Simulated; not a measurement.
# Hg3Ru: the cost of one run

Method: DFT PBE, scalar-relativistic, plane waves, PAW.

1 further run of the same task is left out (set aside as unsound or not needed).

### Step 1. The structure to begin with

Symmetry: Pm-3m, No. 221, cubic system. Conventional cell: a = 4.365 Å, b = 4.365 Å, c = 4.365 Å, α = 90.00°, β = 90.00°, γ = 90.00°. Zr (site symmetry m-3m) has 12 Hg at 3.09 Å as nearest neighbours. Around Hg (site symmetry 4/mmm) lie 4 Zr at 3.09 Å and 8 Hg at 3.09 Å.

Structure file:

```cif
data_structure
_symmetry_space_group_name_H-M 'P 1'
_symmetry_Int_Tables_number 1
_cell_length_a 4.3652
_cell_length_b 4.3652
_cell_length_c 4.3652
_cell_angle_alpha 90.000
_cell_angle_beta 90.000
_cell_angle_gamma 90.000
_cell_volume 83.18
loop_
_atom_site_label
_atom_site_type_symbol
_atom_site_fract_x
_atom_site_fract_y
_atom_site_fract_z
_atom_site_occupancy
Zr1 Zr 0.00000 0.00000 0.00000 1
Hg1 Hg 0.00000 0.50000 0.50000 1
Hg2 Hg 0.50000 0.00000 0.50000 1
Hg3 Hg 0.50000 0.50000 0.00000 1
```

The structure comes from the Crystallography Open Database.

### Step 2. One element swapped: Zr → Ru, first probe

Against the listed cell: Ru takes all sites of Zr, and lengths are scaled by 0.970 as a first guess of the size; strain xx, yy, zz, yz, xz, xy = +0.2, +0.2, +0.2, +0.0, +0.0, +0.0 %.

Contents of input.yaml:

```yaml
crystal:
  lattice:
    - [4.2406019329, 0.0, 0.0]
    - [0.0, 4.2406019329, 0.0]
    - [0.0, 0.0, 4.2406019329]
  atoms:
    - { symbol: Ru, position: [0.0, 0.0, 0.0] }
    - { symbol: Hg, position: [0.0, 0.5, 0.5] }
    - { symbol: Hg, position: [0.5, 0.0, 0.5] }
    - { symbol: Hg, position: [0.5, 0.5, 0.0] }
basis:
  ecutwfc: 420
kpoints:
  mp_grid: { grid: [4, 4, 4] }
hamiltonian:
  xc: pbe
scf:
  occupations: { method: gaussian, width: 0.1 }
output:
  forces: true
  stress: true
  eigenvalues: true
```

Q: Estimate wall time and peak memory on 1 thread of an Arm CPU, shared host.

About 2.4 s, with a peak of 0.32 GiB.
